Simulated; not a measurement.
# B3Se: a trial structure relaxed, part 3 of 4

Where does B3Se go from the start given, Ni3Sn (D0_19) type (P6_3/mmc, No. 194)?

DFT PBE, scalar-relativistic, plane waves, PAW. Earlier steps stand in the parts before.

## 4. Coarse relaxation (candidate A)

input.yaml reads:

```yaml
crystal:
  lattice:
    - [5.9134789814, 0.0, 0.0]
    - [-2.9567394907, 5.1212230226, 0.0]
    - [0.0, 0.0, 2.7133956744]
  atoms:
    - { symbol: B, position: [0.8791431317, 0.7582862635, 0.25] }
    - { symbol: B, position: [0.1208568683, 0.8791431317, 0.75] }
    - { symbol: B, position: [0.2417137365, 0.1208568683, 0.25] }
    - { symbol: B, position: [0.1208568683, 0.2417137365, 0.75] }
    - { symbol: B, position: [0.8791431317, 0.1208568683, 0.25] }
    - { symbol: B, position: [0.7582862635, 0.8791431317, 0.75] }
    - { symbol: Se, position: [0.3333333333, 0.6666666667, 0.25] }
    - { symbol: Se, position: [0.6666666667, 0.3333333333, 0.75] }
basis:
  ecutwfc: 420
kpoints:
  mp_grid: { grid: [3, 3, 6] }
hamiltonian:
  xc: pbe
scf:
  occupations: { method: gaussian, width: 0.1 }
  lower_state_search: "off"
output:
  forces: true
  stress: true
  eigenvalues: true
relax:
  adjacent_minimum: "off"
  f_tol: 0.04
  max_steps: 70
  cell: { stress_tol: 0.4 }
```

Run with:

```
$ dft run input.yaml --threads 1 --pin off --max-ram 2560MiB --backend cpu --events-out ev --progress --plain --runs-dir out
```

Log:

```text
Warning: RAYON_NUM_THREADS=1 ignored (pool sized by the plan → 1); use --threads N
Engine: dft, x86_64-unknown-linux-gnu
Pseudopotentials: kind: paw
Pseudopotential: B, paw, valence charge 3, recommended cutoff 420 eV (normal), B.paw
Pseudopotential: Se, paw, valence charge 16, recommended cutoff 420 eV (normal), Se.paw
Functional definition: PBE
  parameter kappa = 0.804
  parameter beta = 0.06672455060314922
  exchange = pbe_x(kappa = kappa, mu = beta*pi^2/3)
  correlation = pbe_c(beta = beta)
Crystal: 8 atoms, lattice volume = 82.173 Å³
Basis set: ecut = 420 eV, 1617 PW (Γ), exchange–correlation on 80×80×40 points (8 copies of the dense FFT grid, shifted against one another)
Bands: 33, of which v1, the nominal top of the filled ones, is band 25 counted from 1 (24 counted from 0)
Symmetry: 24 space group operations
Space group: P63/mmc (ITA 194), of the structure as read, at distance tolerance 4.3e-5 Å
k-points: 12 of 54
Non-local potential: B, projectors of the file, l = 0: 2, l = 1: 2, l = 2: 1
Non-local potential: Se, projectors of the file, l = 0: 2, l = 1: 2, l = 2: 3, l = 3: 1
PAW form: soft (Blöchl's): semilocal exchange-correlation on the pseudo side does not see the compensation charge
PAW one-centre angular grid: B, 110 points (default); XC on 64 Gauss nodes
PAW one-centre angular grid: Se, 590 points (default); XC on 64 Gauss nodes
Initial density: superposition of atomic densities (neutral atoms: chi_scale 0, normalization atom), corrected by the library's trained network
Initial wavefunctions: pseudopotential atomic-orbital guess
Functional: x = pbe(κ = 0.804, μ = 0.2195149727645171), c = pbe(β = 0.06672455060314922)
SCF iter   1: F=—  HF=-11863.851096 eV  |F-HF|=—  |Δ(HF+E_count)|=         —  Δρ=1.07e-2  dr2=1.32e-1  ethr=1.77e-3  ⟨swp⟩=5.8  Hψ=1644  notcnv=0  defer=2
preconditioner: auto → Kerker (q_TF=auto, 2.511 Å⁻¹)  [metal: Δε(μ)=0.098 eV  Ē_g=9.671 eV  σ=0.100 eV  W_gap=0.47  n_scr=20 (ndim 8)  ℏωp=22.4 eV  f_vac=0.000  D(μ)=4.68/eV (n_scr^D=44)]
SCF iter   2: F=—  HF=-11863.825160 eV  |F-HF|=—  |Δ(HF+E_count)|=   2.59e-2  Δρ=6.06e-3  dr2=5.16e-2  ethr=2.65e-4  ⟨swp⟩=1.0  Hψ=492  notcnv=0  defer=2
SCF iter   3: F=—  HF=-11863.810884 eV  |F-HF|=—  |Δ(HF+E_count)|=   1.43e-2  Δρ=1.08e-3  dr2=1.31e-3  ethr=1.03e-4  ⟨swp⟩=2.0  Hψ=507  notcnv=0  defer=2
SCF iter   4: F=—  HF=-11863.810241 eV  |F-HF|=—  |Δ(HF+E_count)|=   6.43e-4  Δρ=4.70e-4  dr2=1.89e-4  ethr=2.62e-6  ⟨swp⟩=2.0  Hψ=666  notcnv=0  defer=2
SCF iter   5: F=—  HF=-11863.810245 eV  |F-HF|=—  |Δ(HF+E_count)|=   3.85e-6  Δρ=1.33e-4  dr2=1.66e-5  ethr=3.79e-7  ⟨swp⟩=2.4  Hψ=682  notcnv=0  defer=2
SCF iter   6: F=—  HF=-11863.810255 eV  |F-HF|=—  |Δ(HF+E_count)|=   1.07e-5  Δρ=2.80e-5  dr2=7.61e-7  ethr=3.32e-8  ⟨swp⟩=2.5  Hψ=647  notcnv=0  defer=10
SCF iter   7: F=-11863.810255 eV  HF=-11863.810255 eV  |F-HF|=9.15e-9  |Δ(HF+E_count)|=   1.96e-7  Δρ=5.03e-6  dr2=1.88e-8  ethr=2.00e-10  ⟨swp⟩=8.5  Hψ=1680  notcnv=0
SCF 1 converged in 7 iterations: F = -11863.810255 eV  dr2 = 1.88e-8
relax step   1: F+E_penalty+E_count = -11863.81025549 eV  Δ(F+E_penalty+E_count) = +0.000e0 eV  max|allowed force component| = 1.550e-2 eV/Å  Δτ_max = 0.0000 Å  P = +1.803 GPa  Ω = 82.173 Å³  (7 SCF iters, dr2 threshold 1.00e-7 eV, accepted)
Crystal: 8 atoms, lattice volume = 81.780 Å³
Basis set: ecut = 420 eV, 1605 PW (Γ), exchange–correlation on 80×80×40 points (8 copies of the dense FFT grid, shifted against one another)
Initial density: handed on by an earlier stage of this run
Initial wavefunctions: those handed on with the density
iter 1 solved again at ethr=1.39e-5 eV; its pass at ethr=3.10e-3 eV (dr2=6.93e-3 eV) is discarded
SCF iter   1: F=—  HF=-11863.888675 eV  |F-HF|=—  |Δ(HF+E_count)|=         —  Δρ=3.30e-3  dr2=6.88e-3  ethr=1.39e-5  ⟨swp⟩=1.7  Hψ=2078  notcnv=0
preconditioner: auto → Resta (q_TF=auto, 2.513 Å⁻¹)  ε∞=6.4  [insulator: Δε(μ)=0.287 eV  Ē_g=9.709 eV  σ=0.100 eV  W_gap=0.87  n_scr=20 (ndim 8)  ℏωp=22.5 eV  f_vac=0.000  D(μ)=1.96/eV (n_scr^D=6)  ε∞_Penn≈6.4]
SCF iter   2: F=—  HF=-11863.887484 eV  |F-HF|=—  |Δ(HF+E_count)|=   1.19e-3  Δρ=1.87e-3  dr2=2.18e-3  ethr=1.38e-5  ⟨swp⟩=1.0  Hψ=396  notcnv=0
SCF iter   3: F=—  HF=-11863.886958 eV  |F-HF|=—  |Δ(HF+E_count)|=   5.25e-4  Δρ=1.58e-4  dr2=2.16e-5  ethr=4.37e-6  ⟨swp⟩=2.2  Hψ=518  notcnv=0
SCF iter   4: F=—  HF=-11863.886949 eV  |F-HF|=—  |Δ(HF+E_count)|=   9.75e-6  Δρ=8.05e-5  dr2=4.95e-6  ethr=4.33e-8  ⟨swp⟩=2.0  Hψ=680  notcnv=0
iter 5 did not close the SCF: its close was put off for the readings that it lacked (scf_convergence_deferred on its scf_iter line)
SCF iter   5: F=-11863.886949 eV  HF=-11863.886949 eV  |F-HF|=3.85e-8  |Δ(HF+E_count)|=   3.93e-7  Δρ=1.44e-5  dr2=1.58e-7  ethr=9.90e-9  ⟨swp⟩=2.8  Hψ=706  notcnv=0
SCF iter   6: F=-11863.886949 eV  HF=-11863.886949 eV  |F-HF|=3.19e-9  |Δ(HF+E_count)|=   5.83e-8  Δρ=2.87e-6  dr2=7.58e-9  ethr=3.17e-10  ⟨swp⟩=2.3  Hψ=1288  notcnv=0
SCF 2 converged in 6 iterations: F = -11863.886949 eV  dr2 = 7.58e-9
relax step   2: F+E_penalty+E_count = -11863.88694909 eV  Δ(F+E_penalty+E_count) = -7.669e-2 eV  max|allowed force component| = 4.266e-2 eV/Å  Δτ_max = 0.0025 Å  P = +0.520 GPa  Ω = 81.780 Å³  energy of the carried Pulay correction = +5.486e-4 eV  (6 SCF iters, dr2 threshold 8.00e-7 eV, accepted)
Crystal: 8 atoms, lattice volume = 81.742 Å³
iter 1 solved again at ethr=6.63e-7 eV; its pass at ethr=3.10e-3 eV (dr2=3.31e-4 eV) is discarded
SCF iter   1: F=—  HF=-11863.887509 eV  |F-HF|=—  |Δ(HF+E_count)|=         —  Δρ=4.60e-4  dr2=3.20e-4  ethr=6.63e-7  ⟨swp⟩=2.1  Hψ=1883  notcnv=0
preconditioner: auto → Resta (q_TF=auto, 2.514 Å⁻¹)  ε∞=6.4  [insulator: Δε(μ)=0.275 eV  Ē_g=9.709 eV  σ=0.100 eV  W_gap=0.87  n_scr=20 (ndim 8)  ℏωp=22.5 eV  f_vac=0.000  D(μ)=2.01/eV (n_scr^D=6)  ε∞_Penn≈6.4]
SCF iter   2: F=—  HF=-11863.887457 eV  |F-HF|=—  |Δ(HF+E_count)|=   5.17e-5  Δρ=2.55e-4  dr2=1.00e-4  ethr=6.40e-7  ⟨swp⟩=1.0  Hψ=396  notcnv=0
iter 3 did not close the SCF: its close was put off for the readings that it lacked (scf_convergence_deferred on its scf_iter line)
SCF iter   3: F=-11863.887432 eV  HF=-11863.887432 eV  |F-HF|=2.30e-7  |Δ(HF+E_count)|=   2.48e-5  Δρ=2.18e-5  dr2=4.53e-7  ethr=2.01e-7  ⟨swp⟩=2.0  Hψ=506  notcnv=0
iter 4 did not close the SCF: its close was put off for the readings that it lacked (scf_convergence_deferred on its scf_iter line)
SCF iter   4: F=-11863.887432 eV  HF=-11863.887432 eV  |F-HF|=7.99e-8  |Δ(HF+E_count)|=   1.07e-7  Δρ=6.31e-6  dr2=4.17e-8  ethr=9.06e-10  ⟨swp⟩=2.0  Hψ=691  notcnv=0
iter 5 did not close the SCF: its close was put off for the readings that it lacked (scf_convergence_deferred on its scf_iter line)
SCF iter   5: F=-11863.887432 eV  HF=-11863.887432 eV  |F-HF|=2.84e-10  |Δ(HF+E_count)|=   3.56e-8  Δρ=2.04e-6  dr2=3.22e-9  ethr=8.33e-11  ⟨swp⟩=2.0  Hψ=692  notcnv=0
SCF iter   6: F=-11863.887432 eV  HF=-11863.887432 eV  |F-HF|=6.18e-11  |Δ(HF+E_count)|=  6.95e-10  Δρ=6.12e-7  dr2=3.50e-10  ethr=6.45e-12  ⟨swp⟩=1.9  Hψ=1083  notcnv=0
SCF 3 converged in 6 iterations: F = -11863.887432 eV  dr2 = 3.50e-10
relax step   3: F+E_penalty+E_count = -11863.88743224 eV  Δ(F+E_penalty+E_count) = -4.832e-4 eV  max|allowed force component| = 2.610e-2 eV/Å  Δτ_max = 0.0020 Å  P = +0.191 GPa  Ω = 81.742 Å³  energy of the carried Pulay correction = +6.112e-4 eV  (6 SCF iters, dr2 threshold 8.00e-7 eV, accepted)
Crystal: 8 atoms, lattice volume = 81.870 Å³
iter 1 solved again at ethr=3.03e-7 eV; its pass at ethr=3.10e-3 eV (dr2=1.52e-4 eV) is discarded
SCF iter   1: F=—  HF=-11863.887972 eV  |F-HF|=—  |Δ(HF+E_count)|=         —  Δρ=2.55e-4  dr2=1.54e-4  ethr=3.03e-7  ⟨swp⟩=2.3  Hψ=1808  notcnv=0
preconditioner: auto → Resta (q_TF=auto, 2.513 Å⁻¹)  ε∞=6.4  [insulator: Δε(μ)=0.282 eV  Ē_g=9.701 eV  σ=0.100 eV  W_gap=0.87  n_scr=20 (ndim 8)  ℏωp=22.5 eV  f_vac=0.000  D(μ)=2.00/eV (n_scr^D=6)  ε∞_Penn≈6.4]
SCF iter   2: F=—  HF=-11863.887956 eV  |F-HF|=—  |Δ(HF+E_count)|=   1.57e-5  Δρ=1.45e-4  dr2=5.37e-5  ethr=3.03e-7  ⟨swp⟩=1.0  Hψ=396  notcnv=0
iter 3 did not close the SCF: its close was put off for the readings that it lacked (scf_convergence_deferred on its scf_iter line)
SCF iter   3: F=-11863.887946 eV  HF=-11863.887946 eV  |F-HF|=3.12e-7  |Δ(HF+E_count)|=   1.00e-5  Δρ=1.31e-5  dr2=2.12e-7  ethr=1.07e-7  ⟨swp⟩=2.0  Hψ=444  notcnv=0
iter 4 did not close the SCF: its close was put off for the readings that it lacked (scf_convergence_deferred on its scf_iter line)
SCF iter   4: F=-11863.887946 eV  HF=-11863.887946 eV  |F-HF|=3.62e-9  |Δ(HF+E_count)|=   8.93e-8  Δρ=7.89e-6  dr2=2.61e-8  ethr=4.23e-10  ⟨swp⟩=2.0  Hψ=691  notcnv=0
iter 5 did not close the SCF: its close was put off for the readings that it lacked (scf_convergence_deferred on its scf_iter line)
SCF iter   5: F=-11863.887946 eV  HF=-11863.887946 eV  |F-HF|=1.16e-10  |Δ(HF+E_count)|=   2.23e-9  Δρ=9.73e-7  dr2=6.18e-10  ethr=5.23e-11  ⟨swp⟩=2.0  Hψ=691  notcnv=0
SCF iter   6: F=-11863.887946 eV  HF=-11863.887946 eV  |F-HF|=5.46e-12  |Δ(HF+E_count)|=  2.91e-11  Δρ=1.73e-7  dr2=2.43e-11  ethr=1.24e-12  ⟨swp⟩=1.0  Hψ=1140  notcnv=0
SCF 4 converged in 6 iterations: F = -11863.887946 eV  dr2 = 2.43e-11
relax step   4: F+E_penalty+E_count = -11863.88794618 eV  Δ(F+E_penalty+E_count) = -5.139e-4 eV  max|allowed force component| = 1.762e-2 eV/Å  Δτ_max = 0.0002 Å  P = +0.109 GPa  Ω = 81.870 Å³  energy of the carried Pulay correction = +4.690e-4 eV  (6 SCF iters, dr2 threshold 8.00e-7 eV, accepted)
Initial wavefunctions: pseudopotential atomic-orbital guess (no wavefunctions were taken with the density)
iter 1 solved again at ethr=7.65e-9 eV; its pass at ethr=3.10e-3 eV (dr2=3.83e-6 eV) is discarded
SCF iter   1: F=—  HF=-11863.887630 eV  |F-HF|=—  |Δ(HF+E_count)|=         —  Δρ=3.30e-4  dr2=2.15e-6  ethr=7.65e-9  ⟨swp⟩=3.5  Hψ=2777  notcnv=0
preconditioner: auto → Resta (q_TF=auto, 2.513 Å⁻¹)  ε∞=6.4  [insulator: Δε(μ)=0.282 eV  Ē_g=9.701 eV  σ=0.100 eV  W_gap=0.87  n_scr=20 (ndim 8)  ℏωp=22.5 eV  f_vac=0.000  D(μ)=1.99/eV (n_scr^D=6)  ε∞_Penn≈6.4]
SCF iter   2: F=—  HF=-11863.887852 eV  |F-HF|=—  |Δ(HF+E_count)|=   2.21e-4  Δρ=1.68e-4  dr2=5.64e-7  ethr=4.30e-9  ⟨swp⟩=1.0  Hψ=396  notcnv=0
iter 3 did not close the SCF: its close was put off for the readings that it lacked (scf_convergence_deferred on its scf_iter line)
SCF iter   3: F=-11863.887926 eV  HF=-11863.887926 eV  |F-HF|=2.72e-9  |Δ(HF+E_count)|=   7.43e-5  Δρ=1.88e-6  dr2=4.84e-10  ethr=1.13e-9  ⟨swp⟩=2.2  Hψ=509  notcnv=0
iter 4 did not close the SCF: its close was put off for the readings that it lacked (scf_convergence_deferred on its scf_iter line)
SCF iter   4: F=-11863.887926 eV  HF=-11863.887926 eV  |F-HF|=3.35e-10  |Δ(HF+E_count)|=   2.06e-9  Δρ=6.88e-7  dr2=1.05e-10  ethr=1.00e-12  ⟨swp⟩=2.0  Hψ=691  notcnv=0
iter 5 did not close the SCF: its close was put off for the readings that it lacked (scf_convergence_deferred on its scf_iter line)
SCF iter   5: F=-11863.887926 eV  HF=-11863.887926 eV  |F-HF|=3.64e-11  |Δ(HF+E_count)|=  3.47e-10  Δρ=1.97e-7  dr2=5.60e-12  ethr=1.00e-12  ⟨swp⟩=1.0  Hψ=396  notcnv=0
SCF iter   6: F=-11863.887926 eV  HF=-11863.887926 eV  |F-HF|=1.82e-12  |Δ(HF+E_count)|=  3.46e-11  Δρ=5.00e-8  dr2=4.01e-13  ethr=1.00e-12  ⟨swp⟩=2.2  Hψ=952  notcnv=0
SCF 5 converged in 6 iterations: F = -11863.887926 eV  dr2 = 4.01e-13
relax step   5: F+E_penalty+E_count = -11863.88792603 eV  Δ(F+E_penalty+E_count) = +2.015e-5 eV  max|allowed force component| = 1.689e-2 eV/Å  Δτ_max = 0.0000 Å  P = +0.106 GPa  Ω = 81.870 Å³  stress off target by 1.14e-1 GPa  SCF on the basis re-selected at this cell (its energy is not comparable with the rows above)  (6 SCF iters)
basis re-selected at this cell: Δ(F+E_penalty+E_count) = +2.015e-5 eV, ΔP = -0.003 GPa vs the last step (what re-selecting the basis moved, of the pressure what is left beyond the Pulay correction that the steps carried, after the strain that the cell walked since its last selection, with what the two solves' SCF thresholds leave and, on support functions, any second-order correction that the steps lacked; it is no measure of the basis error at this ecutwfc). This SCF's stress stands 1.14e-1 GPa from its target on what of the cell is left free (relax.cell.stress_tol is 4.00e-1 GPa) and its largest allowed force component is 1.69e-2 eV/Å (relax.f_tol is 4.00e-2 eV/Å): within both
SCF converged after 6 iterations
Free energy (F): -11863.887926 eV
Harris-Foulkes:  -11863.887926 eV  (|F-HF|=1.82e-12)
Internal energy: -11863.877967 eV  (E = F + TS)
E sigma→0 (E₀):  -11863.882947 eV
Entropy (-TS):   -0.009959 eV (-1.245 meV/atom)
Fermi energy:    11.117243 eV
--- Per-component energies (eV) ---
  E_band       = -613.090783
  E_kinetic    = 510.729259
  E_local      = -4728.867242  (includes V_loc(G=0)·N_el)
  E_nonlocal   = -1113.692609
  E_hartree    = 2360.579754
  E_xc         = -396.782796
  E_vxc        = -419.786337  (∫ρ·V_xc dr)
  E_paw        = -4295.864450  (= ΣΔE_a)
  E_vpaw       = 417.367739  (= ΣTr[D̂ρ^β])
  E_aug_tail   = -0.001108  (compensation charges beyond the density's cutoff)
  E_ewald      = -4199.978775
  E_smearing   = -0.009959  (= −TS)
  E_closure    = 0.000000  (closes the sum)
  Σ components = -11863.887926   (vs F -11863.887926, Δ=0.00e0)
--- Forces (eV/Å), atoms counted from 1 ---
  atom   1  B      0.00000000    -0.01688869     0.00000000
  atom   2  B      0.01462603    -0.00844434     0.00000000
  atom   3  B      0.01462603     0.00844434     0.00000000
  atom   4  B      0.00000000     0.01688869     0.00000000
  atom   5  B     -0.01462603     0.00844434     0.00000000
  atom   6  B     -0.01462603    -0.00844434     0.00000000
  atom   7  Se    -0.00000000     0.00000000     0.00000000
  atom   8  Se     0.00000000    -0.00000000     0.00000000
  max |Σ_I F_I| component: 6.82e-17 eV/Å
--- Stress (GPa, compression-positive) ---
        0.114136       0.000000       0.000000
       -0.000000       0.114136       0.000000
        0.000000       0.000000       0.088331
  P = ⅓ Tr σ = 0.1055 GPa (1.055 kbar)
--- Band table (eV; the first three rows and the last of 12) ---
  k-point 0: bands = ["-37.5584", "-37.5584", "-37.5122", "-37.5122", "-37.5119", "-37.5119", "-37.4528", "-37.4528", "-37.4524", "-37.4524", "-5.5752", "-3.1518", "-2.8549", "0.5617", "0.5617", "2.9852", "2.9852", "7.8451", "8.7847", "8.7847", "9.0791", "10.9256", "11.5487", "11.5487", "12.1994", "12.1994", "13.8065", "13.9525", "13.9689", "15.6212", "15.6212", "15.7408", "16.3524"]
  k-point 1: bands = ["-37.5508", "-37.5508", "-37.5143", "-37.5143", "-37.5140", "-37.5140", "-37.4526", "-37.4526", "-37.4522", "-37.4522", "-5.1280", "-2.7285", "-2.4100", "0.9438", "0.9438", "3.4080", "3.4080", "5.5415", "8.9962", "9.1987", "9.1987", "9.9749", "10.0084", "10.0084", "11.4300", "11.5658", "12.3760", "12.3760", "14.1655", "14.1655", "15.7498", "16.7247", "16.7247"]
  k-point 2: bands = ["-37.5355", "-37.5355", "-37.5184", "-37.5184", "-37.5182", "-37.5182", "-37.4521", "-37.4521", "-37.4519", "-37.4519", "-3.8278", "-1.7001", "-1.1338", "2.0607", "2.0607", "2.2525", "4.3871", "4.3871", "5.9994", "6.3295", "7.6072", "7.6072", "10.3182", "10.3182", "10.9510", "10.9510", "11.5805", "12.7092", "12.7092", "12.9320", "15.5885", "17.3103", "17.3103"]
  k-point 11: bands = ["-37.5279", "-37.5279", "-37.5204", "-37.5204", "-37.5204", "-37.5204", "-37.4518", "-37.4518", "-37.4518", "-37.4518", "-1.4227", "-1.4227", "-0.5983", "-0.5983", "2.7000", "2.7000", "4.8676", "4.8676", "4.9590", "4.9590", "8.1590", "8.1590", "9.8873", "9.8873", "10.7760", "10.7760", "11.5405", "11.5405", "12.1746", "12.1746", "14.2859", "14.2859", "15.5941"]
--- Relaxed structure (4 steps of the walk, 4 accepted, 1 SCFs on fresh bases) ---
  F+E_penalty+E_count = -11863.88792603 eV   max|allowed force component| = 1.689e-2 eV/Å   (the final SCF, on the basis selected at the relaxed cell)
  cell:  # Å, volume = 81.8696 Å³
    - [5.835741642224422, 0.0, 0.0]
    - [-2.917870821112211, 5.053900512089068, 0.0]
    - [0.0, 0.0, 2.775875066450568]
  atoms:
    - { symbol: B, position: [0.878724640350304, 0.7574492807006078, 0.25] }
    - { symbol: B, position: [0.1212753596496961, 0.8787246403503038, 0.7499999999999999] }
    - { symbol: B, position: [0.24255071929939231, 0.12127535964969613, 0.25] }
    - { symbol: B, position: [0.12127535964969612, 0.2425507192993922, 0.7499999999999999] }
    - { symbol: B, position: [0.8787246403503038, 0.12127535964969613, 0.25] }
    - { symbol: B, position: [0.7574492807006077, 0.8787246403503038, 0.7499999999999999] }
    - { symbol: Se, position: [0.3333333333333333, 0.6666666666666667, 0.25] }
    - { symbol: Se, position: [0.6666666666666667, 0.3333333333333333, 0.7499999999999999] }
```

Run time: 12 s. Hardware: 1 thread of Intel Xeon Platinum 8488C (Sapphire Rapids), shared host; peak memory 0.42 GiB.

Relaxation path:

| step | E - E(step 1) (eV/cell) | largest force component (eV/Å) | pressure (GPa) | volume (Å³) |
| --- | --- | --- | --- | --- |
| 1 | 0.0000 | 0.0155 | 1.80 | 82.17 |
| 2 | -0.0767 | 0.0427 | 0.52 | 81.78 |
| 3 | -0.0772 | 0.0261 | 0.19 | 81.74 |
| 4 | -0.0777 | 0.0176 | 0.11 | 81.87 |
| 5 | -0.0777 | 0.0169 | 0.11 | 81.87 |

Step 1 is the start. Step 5 repeats the geometry before it on a plane-wave basis chosen anew for that cell, so its energy need not be comparable with the rows above.

|  | before | after | change |
| --- | --- | --- | --- |
| a (Å) | 5.913 | 5.836 | -1.3 % |
| b (Å) | 5.913 | 5.836 | -1.3 % |
| c (Å) | 2.713 | 2.776 | +2.3 % |
| volume (Å³/atom) | 10.27 | 10.23 | -0.4 % |
| shortest distance (Å) | 1.837 | 1.852 | +0.8 % |
| space group (0.01 Å) | P6_3/mmc | P6_3/mmc | same |

The run keeps the 24 symmetry operations of the start, so it could not have lowered the symmetry.

[end of part 3 of 4]
